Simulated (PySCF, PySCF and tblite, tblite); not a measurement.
# C₅H₇BrO: a scan of ring puckering, part 2 of 4

PySCF and tblite. Atoms count from 0. Earlier steps stand in the parts before.

## 9. Shieldings, coordinate held at 6.7: PBE/pcSseg-1

The job: settings as JSON, then the geometry in Å.

```
{"job": {"kind": "nmr", "xc": "PBE", "basis": "pcSseg-1", "every": 1, "pop": false}, "charge": 0, "multiplicity": 1}
C      2.084440     0.163973     0.722427
O      1.187609    -0.378428    -0.218222
C     -0.133326    -0.434952     0.232726
C     -0.910972     0.875547     0.249136
C     -1.629148     0.512302    -0.808748
Br    -3.006172     1.333962    -1.785324
C     -1.107839    -0.892007    -0.889667
H      3.073491     0.094807     0.274733
H      1.854408     1.212073     0.940300
H      2.066060    -0.405767     1.659430
H     -0.202965    -1.013190     1.167654
H     -0.816040     1.777826     0.821732
H     -1.816833    -1.663768    -0.600270
H     -0.609485    -1.166633    -1.816717
```

The log of the run:

```text
coarse grid: 55720 points
cycle   1  E = -2842.9141628310  dE = -3.113e-01  |g| = 1.088e+00  |ddm| = 3.651e+00
cycle   2  E = -2842.5647748099  dE =  3.494e-01  |g| = 1.540e+00  |ddm| = 2.441e+00
cycle   3  E = -2842.9775538531  dE = -4.128e-01  |g| = 5.037e-01  |ddm| = 2.285e+00
cycle   4  E = -2843.0253073599  dE = -4.775e-02  |g| = 1.810e-01  |ddm| = 5.570e-01
cycle   5  E = -2843.0309504064  dE = -5.643e-03  |g| = 9.902e-02  |ddm| = 2.349e-01
cycle   6  E = -2843.0332130594  dE = -2.263e-03  |g| = 2.818e-02  |ddm| = 9.283e-02
cycle   7  E = -2843.0333898306  dE = -1.768e-04  |g| = 5.200e-03  |ddm| = 2.651e-02
cycle   8  E = -2843.0333952822  dE = -5.452e-06  |g| = 3.151e-03  |ddm| = 1.035e-02
final grid: 117928 points
cycle   9  E = -2843.0333997713  dE =  8.890e-06  |g| = 6.556e-03  |ddm| = 1.201e-02
cycle  10  E = -2843.0333565623  dE =  4.321e-05  |g| = 1.427e-02  |ddm| = 2.518e-02
cycle  11  E = -2843.0334109303  dE = -5.437e-05  |g| = 1.322e-03  |ddm| = 1.742e-02
cycle  12  E = -2843.0334113539  dE = -4.236e-07  |g| = 2.370e-04  |ddm| = 1.156e-03
cycle  13  E = -2843.0334113679  dE = -1.406e-08  |g| = 3.282e-05  |ddm| = 2.134e-04
cycle  14  E = -2843.0334113682  dE = -2.201e-10  |g| = 7.783e-06  |ddm| = 3.302e-05
converged SCF energy = -2843.0334113682

GIAO shielding tensors (ppm)
atom      isotropic    diamagn.    paramagn.     s11        s22        s33       span
  0 C      121.965     244.535    -122.570     88.833     97.586    179.474     90.641
  1 O      267.392     395.628    -128.236    209.180    265.913    327.084    117.904
  2 C      101.023     243.485    -142.462     75.116     79.946    148.008     72.892
  3 C       36.510     250.795    -214.285    -57.685     38.192    129.022    186.707
  4 C       28.071     257.308    -229.238    -70.668     44.647    110.234    180.902
  5 Br    1935.820    3121.316   -1185.496   1349.748   1725.169   2732.543   1382.795
  6 C      129.260     249.139    -119.879    111.554    124.029    152.197     40.643
  7 H       27.748      28.194      -0.446     24.034     25.378     33.831      9.797
  8 H       28.101      29.795      -1.694     24.237     26.451     33.614      9.377
  9 H       28.393      28.730      -0.337     24.711     26.194     34.273      9.562
 10 H       27.187      29.982      -2.796     23.921     26.915     30.725      6.804
 11 H       24.882      32.495      -7.614     22.557     24.554     27.533      4.976
 12 H       28.388      28.953      -0.565     25.766     27.489     31.909      6.143
 13 H       28.897      29.388      -0.491     25.740     28.518     32.434      6.694
```

It took 29 s on 1 thread of Intel Xeon Platinum 8488C, shared host; peak memory 0.76 GiB.

This run: HOMO -5.91 eV, LUMO -1.20 eV; dipole 1.92 D.

## 10. Shieldings, coordinate held at 32.4: PBE/pcSseg-1

The job: settings as JSON, then the geometry in Å.

```
{"job": {"kind": "nmr", "xc": "PBE", "basis": "pcSseg-1", "every": 1, "pop": false}, "charge": 0, "multiplicity": 1}
C      2.041230     0.278234     0.618731
O      1.099282    -0.263108    -0.277898
C     -0.141613    -0.515754     0.298499
C     -1.074986     0.681407     0.430013
C     -1.356551     0.537844    -0.871643
Br    -2.318361     1.586996    -2.100198
C     -1.195831    -0.952874    -0.829769
H      2.975742     0.354751     0.066966
H      1.740667     1.271746     0.968273
H      2.178823    -0.377843     1.486485
H     -0.044232    -1.186054     1.167922
H     -1.058906     1.529284     1.092141
H     -2.049091    -1.483640    -0.429838
H     -0.773694    -1.460309    -1.696977
```

The log of the run:

```text
coarse grid: 55720 points
cycle   1  E = -2842.8861450928  dE = -3.015e-01  |g| = 1.084e+00  |ddm| = 3.582e+00
cycle   2  E = -2842.5601927321  dE =  3.260e-01  |g| = 1.500e+00  |ddm| = 2.350e+00
cycle   3  E = -2842.9462443780  dE = -3.861e-01  |g| = 4.959e-01  |ddm| = 2.209e+00
cycle   4  E = -2842.9903753667  dE = -4.413e-02  |g| = 2.192e-01  |ddm| = 6.335e-01
cycle   5  E = -2843.0005057168  dE = -1.013e-02  |g| = 1.022e-01  |ddm| = 2.911e-01
cycle   6  E = -2843.0028242803  dE = -2.319e-03  |g| = 2.751e-02  |ddm| = 9.645e-02
cycle   7  E = -2843.0029905887  dE = -1.663e-04  |g| = 5.334e-03  |ddm| = 2.708e-02
cycle   8  E = -2843.0029964779  dE = -5.889e-06  |g| = 2.834e-03  |ddm| = 9.900e-03
final grid: 117928 points
cycle   9  E = -2843.0029898760  dE =  6.998e-06  |g| = 5.797e-03  |ddm| = 1.070e-02
cycle  10  E = -2843.0029545119  dE =  3.536e-05  |g| = 1.272e-02  |ddm| = 2.328e-02
cycle  11  E = -2843.0029984167  dE = -4.390e-05  |g| = 1.689e-03  |ddm| = 1.660e-02
cycle  12  E = -2843.0029991142  dE = -6.975e-07  |g| = 3.626e-04  |ddm| = 1.676e-03
cycle  13  E = -2843.0029991480  dE = -3.375e-08  |g| = 3.804e-05  |ddm| = 3.562e-04
cycle  14  E = -2843.0029991483  dE = -3.288e-10  |g| = 7.469e-06  |ddm| = 3.755e-05
converged SCF energy = -2843.0029991483

GIAO shielding tensors (ppm)
atom      isotropic    diamagn.    paramagn.     s11        s22        s33       span
  0 C      122.843     244.156    -121.314     90.098    100.392    178.038     87.940
  1 O      230.532     396.246    -165.714     93.586    254.039    343.971    250.385
  2 C      101.281     240.242    -138.961     71.076     80.881    151.885     80.808
  3 C       26.435     253.598    -227.163    -74.105     24.046    129.364    203.469
  4 C       16.432     253.172    -236.740    -93.152     31.287    111.161    204.313
  5 Br    1844.502    3121.306   -1276.805   1184.246   1679.730   2669.529   1485.283
  6 C      126.655     249.736    -123.081    100.067    132.360    147.539     47.472
  7 H       27.815      28.179      -0.364     24.158     25.501     33.785      9.627
  8 H       28.155      29.638      -1.483     24.292     26.750     33.422      9.130
  9 H       28.414      28.588      -0.174     24.709     26.248     34.284      9.575
 10 H       26.932      29.794      -2.862     24.173     25.905     30.717      6.544
 11 H       24.379      32.288      -7.909     21.389     24.944     26.805      5.416
 12 H       28.158      29.678      -1.520     25.469     27.139     31.865      6.396
 13 H       29.139      29.881      -0.742     25.950     27.939     33.528      7.578
```

Run time: 31 s. Hardware: 1 thread of Intel Xeon Platinum 8488C, shared host; peak memory 0.77 GiB.

This run: HOMO -5.79 eV, LUMO -1.82 eV; dipole 2.01 D.

## 11. Shieldings, coordinate held at -26.2: PBE/pcSseg-1

The job: settings as JSON, then the geometry in Å.

```
{"job": {"kind": "nmr", "xc": "PBE", "basis": "pcSseg-1", "every": 1, "pop": false}, "charge": 0, "multiplicity": 1}
C      2.097552     0.054367     0.856177
O      1.261757    -0.529565    -0.115731
C     -0.098416    -0.342192     0.143656
C     -0.745665     1.015325    -0.110370
C     -1.820713     0.388473    -0.594608
Br    -3.530018     0.968847    -1.117946
C     -1.062468    -0.836662    -1.010036
H      3.117849    -0.193341     0.572960
H      1.981792     1.142909     0.881978
H      1.884729    -0.350026     1.853378
H     -0.371181    -0.752067     1.121564
H     -0.576191     1.987844     0.312982
H     -1.527379    -1.815223    -0.890498
H     -0.589551    -0.750215    -1.979720
```

The log of the run:

```text
coarse grid: 55720 points
cycle   1  E = -2842.8980331056  dE = -3.103e-01  |g| = 1.091e+00  |ddm| = 3.615e+00
cycle   2  E = -2842.4249725814  dE =  4.731e-01  |g| = 1.701e+00  |ddm| = 2.881e+00
cycle   3  E = -2842.9379828601  dE = -5.130e-01  |g| = 5.868e-01  |ddm| = 2.841e+00
cycle   4  E = -2843.0025471507  dE = -6.456e-02  |g| = 2.456e-01  |ddm| = 7.345e-01
cycle   5  E = -2843.0133947696  dE = -1.085e-02  |g| = 1.344e-01  |ddm| = 3.354e-01
cycle   6  E = -2843.0174626951  dE = -4.068e-03  |g| = 3.896e-02  |ddm| = 1.283e-01
cycle   7  E = -2843.0178134696  dE = -3.508e-04  |g| = 8.165e-03  |ddm| = 4.585e-02
cycle   8  E = -2843.0178292266  dE = -1.576e-05  |g| = 4.111e-03  |ddm| = 1.599e-02
cycle   9  E = -2843.0178334926  dE = -4.266e-06  |g| = 7.148e-04  |ddm| = 4.897e-03
final grid: 117928 points
cycle  10  E = -2843.0178468653  dE =  1.889e-07  |g| = 1.272e-03  |ddm| = 3.117e-03
cycle  11  E = -2843.0178458301  dE =  1.035e-06  |g| = 2.516e-03  |ddm| = 3.602e-03
cycle  12  E = -2843.0178472045  dE = -1.374e-06  |g| = 3.258e-04  |ddm| = 2.480e-03
cycle  13  E = -2843.0178472278  dE = -2.331e-08  |g| = 1.023e-04  |ddm| = 3.672e-04
cycle  14  E = -2843.0178472307  dE = -2.862e-09  |g| = 1.968e-05  |ddm| = 1.224e-04
cycle  15  E = -2843.0178472307  dE = -8.913e-11  |g| = 1.938e-06  |ddm| = 1.877e-05
converged SCF energy = -2843.0178472307

GIAO shielding tensors (ppm)
atom      isotropic    diamagn.    paramagn.     s11        s22        s33       span
  0 C      122.665     244.301    -121.636     89.840     98.249    179.905     90.064
  1 O      264.696     395.065    -130.369    223.796    257.254    313.038     89.242
  2 C      101.864     241.663    -139.799     70.716     77.509    157.366     86.650
  3 C       32.482     252.984    -220.503    -68.086     34.783    130.748    198.834
  4 C       33.658     258.166    -224.508    -66.698     52.674    114.999    181.697
  5 Br    1944.910    3121.255   -1176.345   1312.112   1793.907   2728.710   1416.598
  6 C      129.995     249.170    -119.176    110.229    127.496    152.259     42.031
  7 H       27.717      27.967      -0.249     24.004     25.374     33.774      9.770
  8 H       28.014      29.698      -1.684     24.177     26.217     33.647      9.470
  9 H       28.288      28.623      -0.335     24.724     26.177     33.963      9.239
 10 H       27.314      30.265      -2.950     22.517     27.804     31.622      9.105
 11 H       24.704      32.210      -7.506     22.694     23.605     27.813      5.119
 12 H       28.783      29.471      -0.689     25.088     27.866     33.393      8.305
 13 H       28.469      30.016      -1.547     26.465     27.030     31.914      5.448
```

Wall time 31 s (1 thread of Intel Xeon Platinum 8488C, shared host); peak memory 0.76 GiB.

Key values: HOMO -5.97 eV, LUMO -1.64 eV; dipole 1.63 D.

## 12. Shieldings, coordinate held at -13.6: PBE/pcSseg-1

The job: settings as JSON, then the geometry in Å.

```
{"job": {"kind": "nmr", "xc": "PBE", "basis": "pcSseg-1", "every": 1, "pop": false}, "charge": 0, "multiplicity": 1}
C      2.098201     0.087205     0.809533
O      1.245179    -0.483097    -0.155088
C     -0.108783    -0.370711     0.168249
C     -0.797120     0.982544     0.036792
C     -1.774025     0.443838    -0.688429
Br    -3.391841     1.098934    -1.379745
C     -1.072333    -0.853895    -0.957290
H      3.114071    -0.097613     0.468091
H      1.936535     1.166433     0.899507
H      1.950032    -0.378779     1.791517
H     -0.319509    -0.840439     1.138876
H     -0.649666     1.930661     0.516619
H     -1.620115    -1.777584    -0.776729
H     -0.577399    -0.891751    -1.922711
```

The log of the run:

```text
coarse grid: 55720 points
cycle   1  E = -2842.9121813879  dE = -3.092e-01  |g| = 1.089e+00  |ddm| = 3.659e+00
cycle   2  E = -2842.5141085832  dE =  3.981e-01  |g| = 1.607e+00  |ddm| = 2.620e+00
cycle   3  E = -2842.9665827714  dE = -4.525e-01  |g| = 5.390e-01  |ddm| = 2.525e+00
cycle   4  E = -2843.0214498784  dE = -5.487e-02  |g| = 2.049e-01  |ddm| = 6.276e-01
cycle   5  E = -2843.0288031931  dE = -7.353e-03  |g| = 1.114e-01  |ddm| = 2.684e-01
cycle   6  E = -2843.0316520479  dE = -2.849e-03  |g| = 3.182e-02  |ddm| = 1.044e-01
cycle   7  E = -2843.0318790534  dE = -2.270e-04  |g| = 6.298e-03  |ddm| = 3.198e-02
cycle   8  E = -2843.0318877008  dE = -8.647e-06  |g| = 3.486e-03  |ddm| = 1.227e-02
cycle   9  E = -2843.0318908144  dE = -3.114e-06  |g| = 5.520e-04  |ddm| = 4.200e-03
final grid: 117928 points
cycle  10  E = -2843.0318697445  dE =  5.009e-08  |g| = 8.535e-04  |ddm| = 2.436e-03
cycle  11  E = -2843.0318693216  dE =  4.230e-07  |g| = 1.649e-03  |ddm| = 2.267e-03
cycle  12  E = -2843.0318698945  dE = -5.730e-07  |g| = 2.093e-04  |ddm| = 1.542e-03
cycle  13  E = -2843.0318699044  dE = -9.930e-09  |g| = 5.795e-05  |ddm| = 2.329e-04
cycle  14  E = -2843.0318699053  dE = -8.590e-10  |g| = 1.383e-05  |ddm| = 6.725e-05
converged SCF energy = -2843.0318699053

GIAO shielding tensors (ppm)
atom      isotropic    diamagn.    paramagn.     s11        s22        s33       span
  0 C      122.583     244.426    -121.843     89.334     98.480    179.934     90.601
  1 O      269.450     395.106    -125.656    232.516    263.135    312.699     80.183
  2 C      101.992     243.707    -141.715     74.601     77.106    154.270     79.669
  3 C       35.944     251.498    -215.554    -59.189     37.476    129.546    188.735
  4 C       34.576     258.534    -223.958    -62.636     53.228    113.136    175.772
  5 Br    1961.333    3121.401   -1160.068   1358.524   1776.708   2748.767   1390.243
  6 C      130.208     249.069    -118.861    114.410    122.926    153.288     38.878
  7 H       27.737      28.045      -0.308     23.999     25.373     33.838      9.839
  8 H       28.029      29.760      -1.731     24.169     26.269     33.651      9.482
  9 H       28.346      28.658      -0.312     24.711     26.176     34.152      9.441
 10 H       27.292      30.185      -2.893     23.198     27.465     31.213      8.015
 11 H       24.837      32.477      -7.640     22.739     24.024     27.748      5.009
 12 H       28.680      29.098      -0.418     25.185     27.918     32.938      7.753
 13 H       28.588      29.651      -1.064     26.208     27.718     31.837      5.630
```

Wall time 29 s (1 thread of Intel Xeon Platinum 8488C, shared host); peak memory 0.76 GiB.

Key values: HOMO -5.97 eV, LUMO -1.27 eV; dipole 1.75 D.

## 13. Shieldings, coordinate held at -0.2: PBE/pcSseg-1

The job: settings as JSON, then the geometry in Å.

```
{"job": {"kind": "nmr", "xc": "PBE", "basis": "pcSseg-1", "every": 1, "pop": false}, "charge": 0, "multiplicity": 1}
C      2.094968     0.131256     0.756536
O      1.213053    -0.407737    -0.200130
C     -0.123237    -0.403871     0.206441
C     -0.873635     0.921459     0.180373
C     -1.691877     0.492288    -0.774742
Br    -3.180023     1.238606    -1.643549
C     -1.091411    -0.875002    -0.912619
H      3.097543     0.005488     0.353340
H      1.901598     1.195691     0.925784
H      2.014691    -0.401690     1.712183
H     -0.243512    -0.945718     1.157089
H     -0.759428     1.840639     0.720965
H     -1.740839    -1.710225    -0.659417
H     -0.584124    -1.065062    -1.855332
```

The log of the run:

```text
coarse grid: 55720 points
cycle   1  E = -2842.9158631315  dE = -3.115e-01  |g| = 1.088e+00  |ddm| = 3.671e+00
cycle   2  E = -2842.5569403354  dE =  3.589e-01  |g| = 1.554e+00  |ddm| = 2.462e+00
cycle   3  E = -2842.9775932187  dE = -4.207e-01  |g| = 5.110e-01  |ddm| = 2.317e+00
cycle   4  E = -2843.0268843540  dE = -4.929e-02  |g| = 1.839e-01  |ddm| = 5.659e-01
cycle   5  E = -2843.0326928889  dE = -5.809e-03  |g| = 1.005e-01  |ddm| = 2.348e-01
cycle   6  E = -2843.0350236883  dE = -2.331e-03  |g| = 2.881e-02  |ddm| = 9.325e-02
cycle   7  E = -2843.0352085536  dE = -1.849e-04  |g| = 5.393e-03  |ddm| = 2.689e-02
cycle   8  E = -2843.0352145219  dE = -5.968e-06  |g| = 3.210e-03  |ddm| = 1.052e-02
cycle   9  E = -2843.0352172039  dE = -2.682e-06  |g| = 4.834e-04  |ddm| = 3.896e-03
final grid: 117928 points
cycle  10  E = -2843.0352304987  dE =  1.368e-08  |g| = 7.777e-04  |ddm| = 2.607e-03
cycle  11  E = -2843.0352301302  dE =  3.685e-07  |g| = 1.522e-03  |ddm| = 1.972e-03
cycle  12  E = -2843.0352306198  dE = -4.897e-07  |g| = 2.114e-04  |ddm| = 1.373e-03
cycle  13  E = -2843.0352306303  dE = -1.043e-08  |g| = 5.806e-05  |ddm| = 2.240e-04
cycle  14  E = -2843.0352306312  dE = -9.104e-10  |g| = 1.215e-05  |ddm| = 7.007e-05
converged SCF energy = -2843.0352306312

GIAO shielding tensors (ppm)
atom      isotropic    diamagn.    paramagn.     s11        s22        s33       span
  0 C      122.060     244.518    -122.459     88.586     97.888    179.705     91.119
  1 O      270.315     395.393    -125.077    223.952    266.601    320.393     96.441
  2 C      101.413     244.185    -142.772     75.602     78.484    150.151     74.549
  3 C       37.151     250.677    -213.527    -56.352     38.715    129.090    185.443
  4 C       31.372     257.908    -226.537    -65.844     48.663    111.296    177.140
  5 Br    1949.473    3121.379   -1171.906   1361.801   1741.502   2745.115   1383.313
  6 C      129.656     249.222    -119.565    114.696    121.162    153.112     38.416
  7 H       27.736      28.132      -0.396     24.007     25.362     33.838      9.831
  8 H       28.049      29.769      -1.720     24.175     26.322     33.650      9.475
  9 H       28.391      28.727      -0.336     24.745     26.197     34.230      9.485
 10 H       27.255      30.049      -2.794     23.758     27.146     30.861      7.103
 11 H       24.912      32.586      -7.674     22.683     24.427     27.626      4.943
 12 H       28.478      28.920      -0.442     25.461     27.749     32.222      6.761
 13 H       28.759      29.397      -0.638     25.786     28.392     32.098      6.313
```

Run time: 29 s. Hardware: 1 thread of Intel Xeon Platinum 8488C, shared host; peak memory 0.76 GiB.

Key values: HOMO -5.94 eV, LUMO -1.14 eV; dipole 1.88 D.

## 14. Shieldings, coordinate held at 13.5: PBE/pcSseg-1

The job: settings as JSON, then the geometry in Å.

```
{"job": {"kind": "nmr", "xc": "PBE", "basis": "pcSseg-1", "every": 1, "pop": false}, "charge": 0, "multiplicity": 1}
C      2.071432     0.194901     0.689838
O      1.162328    -0.349085    -0.238068
C     -0.139772    -0.465132     0.253003
C     -0.949993     0.824721     0.309745
C     -1.561711     0.526632    -0.833619
Br    -2.832187     1.416064    -1.891916
C     -1.126169    -0.909347    -0.870467
H      3.047304     0.172444     0.209707
H      1.816081     1.227939     0.947415
H      2.101770    -0.402570     1.608910
H     -0.158631    -1.074776     1.170402
H     -0.871614     1.710503     0.910418
H     -1.887032    -1.613641    -0.546434
H     -0.643702    -1.257423    -1.781710
```

The log of the run:

```text
coarse grid: 55720 points
cycle   1  E = -2842.9104117682  dE = -3.094e-01  |g| = 1.087e+00  |ddm| = 3.626e+00
cycle   2  E = -2842.5686752220  dE =  3.417e-01  |g| = 1.529e+00  |ddm| = 2.430e+00
cycle   3  E = -2842.9745192376  dE = -4.058e-01  |g| = 4.984e-01  |ddm| = 2.270e+00
cycle   4  E = -2843.0210751818  dE = -4.656e-02  |g| = 1.825e-01  |ddm| = 5.599e-01
cycle   5  E = -2843.0269348617  dE = -5.860e-03  |g| = 9.911e-02  |ddm| = 2.412e-01
cycle   6  E = -2843.0291952551  dE = -2.260e-03  |g| = 2.773e-02  |ddm| = 9.372e-02
cycle   7  E = -2843.0293660996  dE = -1.708e-04  |g| = 5.087e-03  |ddm| = 2.661e-02
cycle   8  E = -2843.0293712643  dE = -5.165e-06  |g| = 3.105e-03  |ddm| = 1.036e-02
final grid: 117928 points
cycle   9  E = -2843.0293902207  dE =  8.793e-06  |g| = 6.499e-03  |ddm| = 1.217e-02
cycle  10  E = -2843.0293471650  dE =  4.306e-05  |g| = 1.421e-02  |ddm| = 2.558e-02
cycle  11  E = -2843.0294012317  dE = -5.407e-05  |g| = 1.329e-03  |ddm| = 1.773e-02
cycle  12  E = -2843.0294016593  dE = -4.276e-07  |g| = 2.463e-04  |ddm| = 1.191e-03
cycle  13  E = -2843.0294016746  dE = -1.533e-08  |g| = 3.273e-05  |ddm| = 2.293e-04
cycle  14  E = -2843.0294016749  dE = -2.174e-10  |g| = 7.754e-06  |ddm| = 3.289e-05
converged SCF energy = -2843.0294016749

GIAO shielding tensors (ppm)
atom      isotropic    diamagn.    paramagn.     s11        s22        s33       span
  0 C      121.960     244.477    -122.517     89.055     97.613    179.212     90.157
  1 O      261.351     395.825    -134.474    186.870    263.950    333.233    146.362
  2 C      100.793     242.610    -141.816     74.468     80.714    147.198     72.731
  3 C       34.767     251.282    -216.515    -60.394     35.860    128.833    189.227
  4 C       24.505     256.502    -231.997    -76.378     40.487    109.405    185.783
  5 Br    1918.725    3121.252   -1202.527   1326.086   1713.142   2716.948   1390.863
  6 C      128.713     249.070    -120.358    108.507    127.053    150.578     42.070
  7 H       27.762      28.226      -0.464     24.075     25.394     33.816      9.740
  8 H       28.136      29.797      -1.660     24.278     26.557     33.575      9.297
  9 H       28.396      28.719      -0.322     24.704     26.195     34.291      9.587
 10 H       27.133      29.970      -2.837     24.039     26.687     30.673      6.634
 11 H       24.810      32.394      -7.584     22.371     24.657     27.401      5.030
 12 H       28.313      29.083      -0.770     26.105     27.127     31.709      5.604
 13 H       29.022      29.444      -0.422     25.769     28.494     32.804      7.036
```

It took 29 s on 1 thread of Intel Xeon Platinum 8488C, shared host; peak memory 0.75 GiB.

Key values: HOMO -5.88 eV, LUMO -1.32 eV; dipole 1.94 D.

(Part 2 of 4 ends here.)
